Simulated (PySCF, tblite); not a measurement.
# C6H5NOSi: open-shell or spin-flip excitations

Wanted: open-shell or spin-flip excitations for C6H5NOSi (`C#CC(=O)[SiH2]C(=C)C#N`).

Computed with tblite 0.8.0 and PySCF 2.14.0 and routines of our own; the level stands in each step. Atoms count from 0.

## (1) The system as given

14 atoms, charge 0, multiplicity 1; geometry from: force field or distance geometry start.

## (2) Relaxing the molecule with GFN2-xTB, one coordinate held

The job: settings as JSON, then the geometry in Å.

```
{"job": {"kind": "relax", "xc": "GFN2-xTB", "basis": "xTB"}, "charge": 0, "multiplicity": 1}
C      3.468300     0.686400     0.190400
C      2.506700     0.088300    -0.240600
C      1.387900    -0.639900    -0.748200
O      1.348900    -1.037300    -1.912600
Si    -0.077900    -0.942300     0.384900
C     -1.486400     0.213500     0.065600
C     -2.766400    -0.131700    -0.104500
C     -1.055400     1.576000     0.032700
N     -0.701200     2.671400     0.006500
H      4.298700     1.230900     0.556800
H     -0.593100    -2.338200     0.252000
H      0.305100    -0.819400     1.814100
H     -3.521100     0.015600     0.683600
H     -3.110100    -0.590200    -1.029400
```

Started as:

```bash
$ OMP_NUM_THREADS=1 python excited_run.py task.json out
```

The driver reads the jobs from task.json and runs them one after another.

What it wrote:

```text
step      E/eV     max force
  0    -648.94420    3.331
  1    -649.05985    2.619
  2    -649.08777    2.566
  3    -649.13098    1.992
  4    -649.14621    1.924
  5    -649.16249    1.809
  6    -649.18449    1.600
  7    -649.18725    1.378
  8    -649.19737    1.377
  9    -649.19957    1.375
 10    -649.20502    1.367
 11    -649.20800    1.361
 12    -649.20962    1.357
 13    -649.21022    1.357
 14    -649.21062    1.356
 15    -649.21104    1.354
 16    -649.21152    1.353
 17    -649.21199    1.353
 18    -649.21245    1.354
 19    -649.21296    1.355
 20    -649.21355    1.359
 21    -649.21415    1.363
 22    -649.21463    1.365
 23    -649.21495    1.363
 24    -649.21523    1.359
 25    -649.21555    1.355
 26    -649.21588    1.350
 27    -649.21616    1.347
 28    -649.21640    1.346
 29    -649.21665    1.345
 30    -649.21700    1.347
 31    -649.21747    1.349
 32    -649.21797    1.351
 33    -649.21841    1.350
 34    -649.21879    1.351
 35    -649.21913    1.352
 36    -649.21943    1.352
 37    -649.21970    1.352
 38    -649.21998    1.354
 39    -649.22029    1.354
 40    -649.22066    1.353
 41    -649.22103    1.350
 42    -649.22136    1.348
 43    -649.22164    1.347
 44    -649.22187    1.347
 45    -649.22204    1.346
 46    -649.22217    1.347
 47    -649.22228    1.348
 48    -649.22241    1.350
 49    -649.22257    1.350
 50    -649.22276    1.349
 51    -649.22301    1.349
 52    -649.22332    1.349
 53    -649.22364    1.349
 54    -649.22387    1.350
 55    -649.22401    1.350
 56    -649.22412    1.352
 57    -649.22428    1.351
 58    -649.22467    1.351
 59    -649.22557    1.350
 60    -649.22657    1.348
 61    -649.22760    1.346
 62    -649.22846    1.344
 63    -649.22958    1.343
 64    -649.23138    1.342
 65    -649.23379    1.341
 66    -649.23543    1.345
 67    -649.23171    1.335
 68    -649.23898    1.342
 69    -649.24030    1.343
 70    -649.24088    1.339
 71    -649.24345    1.344
 72    -649.24451    1.344
 73    -649.24442    1.341
 74    -649.24713    1.345
 75    -649.24813    1.345
 76    -649.25090    1.342
 77    -649.25261    1.343
 78    -649.25387    1.340
 79    -649.25435    1.340
 80    -649.25466    1.339
 81    -649.25482    1.339
 82    -649.25491    1.339
 83    -649.25509    1.339
 84    -649.25525    1.339
 85    -649.25534    1.339
 86    -649.25539    1.338
 87    -649.25541    1.338
```

One coordinate is held by a constraint (a dihedral, as typed in the start), so the force along it need not vanish.

Relaxation path: (not every step is listed)

| step | energy from step 0 (eV) | largest force (eV/Å) |
| --- | --- | --- |
| 0 | 0.0000 | 3.3310 |
| 1 | -0.1156 | 2.6193 |
| 2 | -0.1436 | 2.5664 |
| 3 | -0.1868 | 1.9920 |
| 4 | -0.2020 | 1.9245 |
| 5 | -0.2183 | 1.8092 |
| 6 | -0.2403 | 1.5997 |
| 7 | -0.2430 | 1.3777 |
| 8 | -0.2532 | 1.3773 |
| 15 | -0.2668 | 1.3538 |
| 22 | -0.2704 | 1.3648 |
| 29 | -0.2724 | 1.3453 |
| 36 | -0.2752 | 1.3519 |
| 43 | -0.2774 | 1.3470 |
| 50 | -0.2786 | 1.3494 |
| 57 | -0.2801 | 1.3515 |
| 64 | -0.2872 | 1.3423 |
| 71 | -0.2993 | 1.3439 |
| 78 | -0.3097 | 1.3402 |
| 82 | -0.3107 | 1.3386 |
| 83 | -0.3109 | 1.3388 |
| 84 | -0.3111 | 1.3389 |
| 85 | -0.3111 | 1.3392 |
| 86 | -0.3112 | 1.3382 |
| 87 | -0.3112 | 1.3378 |

Bonds that changed most:

| bond | before (Å) | after (Å) | change (Å) |
| --- | --- | --- | --- |
| C2–Si4 | 1.877 | 1.933 | +0.056 |
| Si4–C5 | 1.850 | 1.902 | +0.052 |
| C5–C7 | 1.429 | 1.380 | -0.050 |
| C5–C6 | 1.337 | 1.375 | +0.039 |
| Si4–H10 | 1.494 | 1.458 | -0.036 |
| C6–H12 | 1.101 | 1.081 | -0.020 |
| C2–O3 | 1.231 | 1.213 | -0.018 |
| Si4–H11 | 1.485 | 1.472 | -0.012 |

The end geometry stands in the next job.

## (3) Open-shell or spin-flip excitations: collinear spin-flip TDA BHandHLYP/def2-SVP

The job: settings as JSON, then the geometry in Å.

```
{"job": {"kind": "uabs", "xc": "BHandHLYP", "basis": "def2-SVP", "nstates": 8, "spin_flip": true, "ref_mult": 3}, "charge": 0, "multiplicity": 1}
C      2.888224     1.102945     0.188809
C      2.306216     0.152088    -0.263206
C      1.545415    -0.956921    -0.738488
O      1.899510    -1.691745    -1.636121
Si    -0.140664    -1.239423     0.163583
C     -1.289081     0.275716     0.128243
C     -2.653858     0.104944     0.135371
C     -0.663770     1.505320     0.112096
N     -0.161335     2.500727    -0.186447
H      3.396605     1.938913     0.572027
H     -0.805881    -2.407690    -0.400750
H      0.119597    -1.347055     1.608665
H     -3.260692     0.276795     1.013743
H     -3.176677    -0.229084    -0.748151
```

Method: collinear spin-flip TDA BHandHLYP/def2-SVP, vertical, gas phase, core orbitals frozen in the response.

What it wrote:

```text
coarse grid: 13392 points
cycle   1  E = -650.0137870747  dE =  1.599e+00  |g| = 6.267e-01  |ddm| = 3.115e+00
cycle   2  E = -649.5795164726  dE =  4.343e-01  |g| = 1.211e+00  |ddm| = 1.763e+00
cycle   3  E = -650.2210309948  dE = -6.415e-01  |g| = 9.490e-02  |ddm| = 1.244e+00
cycle   4  E = -650.2272438405  dE = -6.213e-03  |g| = 6.761e-02  |ddm| = 2.146e-01
cycle   5  E = -650.2301048506  dE = -2.861e-03  |g| = 2.972e-02  |ddm| = 9.219e-02
cycle   6  E = -650.2307497397  dE = -6.449e-04  |g| = 1.340e-02  |ddm| = 4.101e-02
cycle   7  E = -650.2310146567  dE = -2.649e-04  |g| = 4.835e-03  |ddm| = 3.450e-02
cycle   8  E = -650.2310805855  dE = -6.593e-05  |g| = 2.881e-03  |ddm| = 1.573e-02
cycle   9  E = -650.2311042439  dE = -2.366e-05  |g| = 2.107e-03  |ddm| = 8.868e-03
cycle  10  E = -650.2311136552  dE = -9.411e-06  |g| = 1.254e-03  |ddm| = 5.606e-03
final grid: 128240 points
cycle  11  E = -650.3036099472  dE = -1.468e-05  |g| = 1.832e-03  |ddm| = 1.429e-02
cycle  12  E = -650.3036097089  dE =  2.383e-07  |g| = 2.479e-03  |ddm| = 3.945e-03
cycle  13  E = -650.3036126453  dE = -2.936e-06  |g| = 4.846e-04  |ddm| = 2.083e-03
cycle  14  E = -650.3036130701  dE = -4.248e-07  |g| = 3.243e-04  |ddm| = 9.342e-04
cycle  15  E = -650.3036134630  dE = -3.929e-07  |g| = 2.031e-04  |ddm| = 1.221e-03
cycle  16  E = -650.3036135882  dE = -1.252e-07  |g| = 1.465e-04  |ddm| = 7.399e-04
cycle  17  E = -650.3036136325  dE = -4.432e-08  |g| = 6.317e-05  |ddm| = 5.401e-04
cycle  18  E = -650.3036136384  dE = -5.858e-09  |g| = 2.326e-05  |ddm| = 1.558e-04
cycle  19  E = -650.3036136403  dE = -1.933e-09  |g| = 1.407e-05  |ddm| = 9.747e-05
cycle  20  E = -650.3036136408  dE = -4.795e-10  |g| = 1.166e-05  |ddm| = 3.540e-05
converged SCF energy = -650.3036136408

<S^2> of the reference = 2.0353 (exact 2.0000)

Spin-flip excitations, energies against the reference
state   eV       nm        f      <S^2>   main configurations
  1   0.0280        -   0.00000   0.059   Ha->Lb 0.81
  2   0.7954   1615.6   0.00002   2.077   Ha->L+2b 0.37, H-1a->Lb 0.30, H-2a->Lb 0.14
  3   2.4238    517.5   0.05117   0.231   H-1a->Lb 0.42, Ha->L+2b 0.26
  4   2.7427    456.7   0.00227   1.874   H-1a->L+1b 0.51, H-2a->L+1b 0.23
  5   3.8693    322.8   0.01583   0.685   H-5a->Lb 0.33, H-1a->L+2b 0.19, H-3a->Lb 0.10
  6   3.9930    312.7   0.00781   0.606   H-1a->L+2b 0.27, H-5a->Lb 0.23, H-2a->L+2b 0.10, H-3a->Lb 0.09
  7   4.1438    301.2   0.00196   1.970   H-3a->L+1b 0.58, H-4a->L+1b 0.17
  8   4.3871    284.4   0.02237   1.059   Ha->L+1b 0.73, Ha->L+2b 0.14
```

It took 22 s on 1 thread of Intel Xeon Platinum 8488C, shared host; peak memory 0.58 GiB.

The ⟨S²⟩ below is that of the reference state, of multiplicity 3.

Key values:

| quantity | value |
| --- | --- |
| low spin less high spin | -0.767 eV |
| ⟨S²⟩ | 2.035 |

Löwdin spin populations of the reference state:

C0 0.00; C1 0.00; C2 0.01; O3 0.01; Si4 0.05; C5 0.69; C6 0.89; C7 -0.14; N8 0.39; H9 0.00; H10 0.00; H11 0.03; H12 0.04; H13 0.04

## (4) Outcome

| quantity | value |
| --- | --- |
| low spin less high spin (step 3, collinear spin-flip TDA BHandHLYP/def2-SVP) | -0.767 eV |

**Reading.** The values above hold for this geometry and these levels alone.
